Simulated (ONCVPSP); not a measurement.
# Bi, ONCV: a sweep of the scale of all radii, part 2 of 3

One potential is built and tested. Then the scale of all radii is changed, to learn what it costs or gains.

ONCVPSP 4.0.1; first potential PBE, scalar-relativistic. Step numbers count through all parts.

## 4. Does it scatter like the atom?

Taken from the files of the generation run. The phase is arctan(r·R′/R) of the radial function R, unwrapped, with energies in Ha. A pole is an energy at which the radial function vanishes at the test radius. The pseudo phase is shifted by a multiple of π to meet the all-electron one at the reference energy. Levels narrower than the energy grid can be missing from the poles. The last column is the largest difference on the grid between −0.5 and +0.5 Ha.

| channel | radius (bohr) | reference (Ha) | poles AE | poles PS | window around the reference with phases within 0.05 rad (Ha) | largest difference near zero (rad) |
| --- | --- | --- | --- | --- | --- | --- |
| s | 1.57 | -0.57 | -5.67 | -5.67, 3.78 | below 3.4 | 0.005 |
| p | 1.47 | -0.19 | -2.87 | -2.87 | the whole range | 0.000 |
| d | 1.37 | -1.05 | 1.22 | 1.22 | the whole range | 0.000 |

Phases (rad) along the scan:

```csv
E (Ha),s AE,s PS,d AE,d PS
-6.96,1.216,1.214,1.277,1.277
-6.32,0.817,0.812,1.249,1.249
-5.68,-1.566,-1.566,1.212,1.212
-5.04,-1.740,-1.742,1.161,1.161
-4.40,-1.811,-1.813,1.084,1.085
-3.76,-1.871,-1.873,0.959,0.960
-3.12,-1.940,-1.943,0.721,0.722
-2.48,-2.038,-2.041,0.209,0.210
-1.84,-2.198,-2.201,-0.572,-0.572
-1.20,-2.504,-2.506,-1.072,-1.072
-0.56,-3.104,-3.104,-1.308,-1.308
0.08,-3.795,-3.797,-1.437,-1.437
0.72,-4.184,-4.192,-1.521,-1.521
1.36,-4.378,-4.391,-1.583,-1.583
2.00,-4.489,-4.508,-1.636,-1.636
2.64,-4.560,-4.590,-1.686,-1.687
3.28,-4.611,-4.657,-1.738,-1.741
3.92,-4.651,-4.730,-1.800,-1.806
4.56,-4.683,-4.857,-1.881,-1.893
```

## 5. Convergence and ghost test

Read off the output, the cutoffs (Ha) at which the residual kinetic energy of the hardest occupied pseudo-wave falls to 1 and 0.1 mHa per electron: 66 Ha and 122 Ha.

The program's own ghost test: no bound ghost flagged; no localised positive-energy state flagged.

Cutoff (Ha) at which the first wave of each channel reaches a given error (Ha per electron):

```csv
error,s,p,d
1.0e-02,20.5,15.8,20.3
3.2e-03,24.2,28.0,33.3
1.0e-03,27.2,32.8,65.8
3.2e-04,29.9,36.9,109.9
1.0e-04,32.2,40.1,122.1
3.2e-05,34.2,42.7,130.6
1.0e-05,36.3,45.2,139.5
```

## 6. Variant: scale of all radii = 0.77

Bi.dat

```
# ATOM AND REFERENCE CONFIGURATION
# atsym  z   nc   nv     iexc    psfile
  Bi 83.00   10    5        4      upf
#
#   n    l    f
    1    0    2.00
    2    0    2.00
    2    1    6.00
    3    0    2.00
    3    1    6.00
    3    2   10.00
    4    0    2.00
    4    1    6.00
    4    2   10.00
    4    3   14.00
    5    0    2.00
    5    1    6.00
    5    2   10.00
    6    0    1.00
    6    1    4.00
#
# PSEUDOPOTENTIAL AND OPTIMIZATION
# lmax
    2
#
#   l,   rc,      ep,       ncon, nbas, qcut
    0    1.20    0.00    4    9    9.10
    1    1.12    0.00    4    7   10.20
    2    1.04    0.00    4    8    6.20
#
# LOCAL POTENTIAL
# lloc, lpopt,  rc(5),   dvloc0
    2    5    1.04    0.00
#
# VANDERBILT-KLEINMAN-BYLANDER PROJECTORs
# l, nproj, debl
    0    2    2.80
    1    2    2.70
    2    0    2.70
#
# MODEL CORE CHARGE
# icmod, fcfact, rcfact
    3    4.75    1.10
#
# LOG DERIVATIVE ANALYSIS
# epsh1, epsh2, depsh
   -7.00    5.00    0.04
#
# OUTPUT GRID
# rlmax, drl
    6.00    0.01
#
# TEST CONFIGURATIONS
# ncnf
    4
# nvcnf
#   n    l    f
    5
    5    0    2.00
    5    1    6.00
    5    2   10.00
    6    0    2.00
    6    1    3.00
#
    5
    5    0    2.00
    5    1    6.00
    5    2   10.00
    6    0    2.00
    6    1    2.00
#
    5
    5    0    2.00
    5    1    6.00
    5    2   10.00
    6    0    2.00
    6    1    1.00
#
    5
    5    0    2.00
    5    1    6.00
    5    2   10.00
    6    0    0.00
    6    1    5.00
#
```

Command:

```bash
$ oncvpsp.x < Bi.dat > Bi.out
```

The output, Bi.out (without the consistency checks and plot data):

```text
ONCVPSP  (Optimized Norm-Conservinng Vanderbilt PSeudopotential)
scalar-relativistic version 4.0.1

[... all-electron levels as in step 2 ...]

Begin loop to  construct optimized pseudo wave functions
and semi-local pseudopoentials for all angular momenta

Calculating optimized projector #   1

 for l=   0

    Fraction of norm inside rc  0.910221
    Optimizing pswf for qcut=   9.10 a_B^-1,  ecut=  41.39 Ha
    Residual kinetic energy error=  1.33D-04 Ha

    Energy error per electron        Cutoff
         Ha          eV             Ha
         0.01000     0.27211       29.82
         0.00100     0.02721       36.12
         0.00010     0.00272       45.24
         0.00001     0.00027      161.38

Calculating optimized projector #   2

 for l=   0

    Fraction of norm inside rc  0.068009
    Optimizing pswf for qcut=   9.10 a_B^-1,  ecut=  41.39 Ha
    Residual kinetic energy error=  1.08D-04 Ha

    Energy error per electron        Cutoff
         Ha          eV             Ha
         0.01000     0.27211       27.74
         0.00100     0.02721       35.32
         0.00010     0.00272       42.60
         0.00001     0.00027      103.93

Calculating optimized projector #   1

 for l=   1

    Fraction of norm inside rc  0.739585
    Optimizing pswf for qcut=  10.20 a_B^-1,  ecut=  52.03 Ha
    Residual kinetic energy error=  2.66D-04 Ha

    Energy error per electron        Cutoff
         Ha          eV             Ha
         0.01000     0.27211       38.13
         0.00100     0.02721       47.13
         0.00010     0.00272       76.20
         0.00001     0.00027      122.16

Calculating optimized projector #   2

 for l=   1

    Fraction of norm inside rc  0.036212
    Optimizing pswf for qcut=  10.20 a_B^-1,  ecut=  52.03 Ha
    Residual kinetic energy error=  5.26D-05 Ha

    Energy error per electron        Cutoff
         Ha          eV             Ha
         0.01000     0.27211       27.08
         0.00100     0.02721       40.78
         0.00010     0.00272       49.75
         0.00001     0.00027       75.16

Calculating optimized projector #   1

 for l=   2

    Fraction of norm inside rc  0.370809
    Optimizing pswf for qcut=   6.20 a_B^-1,  ecut=  19.20 Ha
    Residual kinetic energy error=  1.78D-02 Ha

    Energy error per electron        Cutoff
         Ha          eV             Ha
         0.01000     0.27211       20.52
         0.00100     0.02721       35.51
         0.00010     0.00272       52.00
         0.00001     0.00027       88.66

Construct Vanderbilt / Kleinmman-Bylander projectors

B matrix Hermiticity error, ll=   0
   1   2    1.5017E-03

  Orthonormal projector coefficients  1.2815E+01 -7.3860E-01

B matrix Hermiticity error, ll=   1
   1   2    6.1587E-04

  Orthonormal projector coefficients  8.8543E+00 -5.6837E-01

Model core correction analysis
  based on d2Exc/dn_idn_j

d2excae - all-electron derivatives

   -3.174513D-02   -2.737611D-02   -1.691399D-02   -2.501584D-03
   -1.379421D-03
   -2.737616D-02   -2.672944D-02   -1.990022D-02   -3.328763D-03
   -1.394031D-03
   -1.691405D-02   -1.990025D-02   -2.064991D-02   -8.957851D-03
   -3.584881D-03
   -2.501535D-03   -3.328609D-03   -8.957467D-03   -2.331342D-02
   -1.712904D-02
   -1.379430D-03   -1.393999D-03   -3.584683D-03   -1.712855D-02
   -2.051269D-02

d2excps - pseudofunction derivatives with no core correction

   -4.699797D-02   -3.565546D-02   -2.079694D-02   -4.648680D-03
   -2.114733D-03
   -3.565635D-02   -3.218644D-02   -2.253165D-02   -4.373051D-03
   -1.852873D-03
   -2.079746D-02   -2.253177D-02   -2.179801D-02   -9.446486D-03
   -3.811771D-03
   -4.648874D-03   -4.372926D-03   -9.446097D-03   -2.363541D-02
   -1.722672D-02
   -2.114856D-03   -1.852862D-03   -3.811572D-03   -1.722623D-02
   -2.055245D-02

rms 2nd derivative error    4.282393E-03

rmatch, rhocmatch    0.6972   32.9525

Teter function model core charge with specified parameters

d2excps - pseudofunction derivatives with core correction

   -3.598892D-02   -3.077683D-02   -1.899792D-02   -3.080774D-03
   -1.660892D-03
   -3.077697D-02   -2.971697D-02   -2.163025D-02   -3.715571D-03
   -1.621579D-03
   -1.899810D-02   -2.163035D-02   -2.152902D-02   -9.195320D-03
   -3.716516D-03
   -3.080763D-03   -3.715423D-03   -9.194930D-03   -2.340860D-02
   -1.716696D-02
   -1.660924D-03   -1.621560D-03   -3.716318D-03   -1.716647D-02
   -2.053267D-02

rms 2nd derivative error    1.635880E-03

Pseudoatom total energy -214.948672

Diagnostic tests using Vanderbilt-Kleinman-Bylander pseudopotentials
  1 or more projectors used as specified by nproj input data

   l    rcore       rmatch      e in        delta e   norm test  slope test

   0   1.2016350   1.2381193  -5.8632701  -0.0000149   1.0004171   1.0004145
   0   1.2016350   1.2381193  -0.5696391   0.0000278   1.0001021   1.0000962

   1   1.1251095   1.1592703  -3.5868097  -0.0000653   1.0003041   1.0003426
   1   1.1251095   1.1592703  -0.1926750   0.0000141   0.9998811   1.0001446

   2   1.0409288   1.0725337  -1.0547563   0.0000296   1.0000129   1.0000092

 Testing for bound ghosts
   n   l    E NL Schr. Eq   E Basis Diag.   E Cutoff

   1   0       -5.863285       -5.863284    242.76
   2   0       -0.569611       -0.487041    242.76

   2   1       -3.586875       -3.586806    176.01
   3   1       -0.192661        0.142782    176.01

 Testing for highly-localized positive-energy ghosts
       l    <radius>/rc     E Basis Diag.   E Cutoff

Test configuration 0

   n   l     f        eae           eps        diff
   1   0  2.0000-3332.81984785
   2   0  2.0000 -598.85867560
   2   1  6.0000 -512.14567323
   3   0  2.0000 -144.60706234
   3   1  6.0000 -119.84097707
   3   2 10.0000  -95.00662778
   4   0  2.0000  -33.24258481
   4   1  6.0000  -25.13037720
   4   2 10.0000  -15.86936764
   4   3 14.0000   -5.67259995
   5   0  2.0000   -5.86327008   -5.86328500   -1.49D-05
   5   1  6.0000   -3.58680971   -3.58687496   -6.53D-05
   5   2 10.0000   -1.05475632   -1.05472669    2.96D-05
   6   0  1.0000   -0.56963912   -0.56961134    2.78D-05
   6   1  4.0000   -0.19267497   -0.19266085    1.41D-05

    Total energies and differences
      AE_ref= -2.15304003D+04  AE_tst= -2.15304003D+04  dif=  0.00D+00
      PS_ref= -2.14948672D+02  PS_tst= -2.14948672D+02  dif=  5.68D-14
      PSP excitation error= -5.68D-14

Test configuration 1

   n   l     f        eae           eps        diff
   1   0  2.0000-3332.75421798
   2   0  2.0000 -598.79428078
   2   1  6.0000 -512.08138403
   3   0  2.0000 -144.54214705
   3   1  6.0000 -119.77607724
   3   2 10.0000  -94.94182022
   4   0  2.0000  -33.17748489
   4   1  6.0000  -25.06533529
   4   2 10.0000  -15.80441584
   4   3 14.0000   -5.60767186
   5   0  2.0000   -5.79868576   -5.79797067    7.15D-04
   5   1  6.0000   -3.52272823   -3.52262496    1.03D-04
   5   2 10.0000   -0.99525491   -0.99532026   -6.54D-05
   6   0  2.0000   -0.53201880   -0.53193352    8.53D-05
   6   1  3.0000   -0.16798113   -0.16796728    1.39D-05

    Total energies and differences
      AE_ref= -2.15304003D+04  AE_tst= -2.15307709D+04  dif= -3.71D-01
      PS_ref= -2.14948672D+02  PS_tst= -2.15319234D+02  dif= -3.71D-01
      PSP excitation error=  3.11D-05

Test configuration 2

   n   l     f        eae           eps        diff
   1   0  2.0000-3333.05543613
   2   0  2.0000 -599.09456519
   2   1  6.0000 -512.38174460
   3   0  2.0000 -144.84215052
   3   1  6.0000 -120.07608831
   3   2 10.0000  -95.24180094
   4   0  2.0000  -33.47732570
   4   1  6.0000  -25.36515734
   4   2 10.0000  -16.10420016
   4   3 14.0000   -5.90741012
   5   0  2.0000   -6.09791913   -6.09724691    6.72D-04
   5   1  6.0000   -3.82194559   -3.82184031    1.05D-04
   5   2 10.0000   -1.29325378   -1.29329989   -4.61D-05
   6   0  2.0000   -0.81253368   -0.81243658    9.71D-05
   6   1  2.0000   -0.42038539   -0.42035802    2.74D-05

    Total energies and differences
      AE_ref= -2.15304003D+04  AE_tst= -2.15304800D+04  dif= -7.97D-02
      PS_ref= -2.14948672D+02  PS_tst= -2.15028317D+02  dif= -7.96D-02
      PSP excitation error= -8.31D-05

Test configuration 3

   n   l     f        eae           eps        diff
   1   0  2.0000-3333.40610918
   2   0  2.0000 -599.44336830
   2   1  6.0000 -512.73069052
   3   0  2.0000 -145.19035973
   3   1  6.0000 -120.42431021
   3   2 10.0000  -95.58997175
   4   0  2.0000  -33.82515042
   4   1  6.0000  -25.71293290
   4   2 10.0000  -16.45189017
   4   3 14.0000   -6.25499593
   5   0  2.0000   -6.44427639   -6.44375123    5.25D-04
   5   1  6.0000   -4.16807317   -4.16798720    8.60D-05
   5   2 10.0000   -1.63658387   -1.63659693   -1.31D-05
   6   0  2.0000   -1.12842244   -1.12832070    1.02D-04
   6   1  1.0000   -0.70538934   -0.70534708    4.23D-05

    Total energies and differences
      AE_ref= -2.15304003D+04  AE_tst= -2.15299197D+04  dif=  4.81D-01
      PS_ref= -2.14948672D+02  PS_tst= -2.14467752D+02  dif=  4.81D-01
      PSP excitation error= -3.18D-04

Test configuration 4

   n   l     f        eae           eps        diff
   1   0  2.0000-3332.88236631
   2   0  2.0000 -598.91998706
   2   1  6.0000 -512.20686585
   3   0  2.0000 -144.66893196
   3   1  6.0000 -119.90282938
   3   2 10.0000  -95.06838897
   4   0  2.0000  -33.30464828
   4   1  6.0000  -25.19237938
   4   2 10.0000  -15.93127691
   4   3 14.0000   -5.73448366
   5   0  2.0000   -5.92474610   -5.92554091   -7.95D-04
   5   1  6.0000   -3.64769921   -3.64795461   -2.55D-04
   5   2 10.0000   -1.11094528   -1.11082655    1.19D-04
   6   1  5.0000   -0.21557519   -0.21556571    9.47D-06

    Total energies and differences
      AE_ref= -2.15304003D+04  AE_tst= -2.15300174D+04  dif=  3.83D-01
      PS_ref= -2.14948672D+02  PS_tst= -2.14565692D+02  dif=  3.83D-01
      PSP excitation error= -8.77D-05
```

It took 4.8 s on 1 thread, shared host.

Excitation and ionisation energies from 5s2 5p6 5d10 6s1 6p4, with the error of the potential.

| valence configuration | charge | ΔE all-electron (eV) | error AE − PS (meV) |
| --- | --- | --- | --- |
| 5s2 5p6 5d10 6s2 6p3 | 0 | -10.083 | +0.8 |
| 5s2 5p6 5d10 6s2 6p2 | +1 | -2.170 | -2.3 |
| 5s2 5p6 5d10 6s2 6p1 | +2 | 13.078 | -8.7 |
| 5s2 5p6 5d10 6s0 6p5 | 0 | 10.419 | -2.4 |

Against the first potential, the loose cutoff goes from 66 Ha to 47 Ha, the largest test error goes from -9.5 to -8.7 meV and there is no bound ghost.

[end of part 2 of 3]
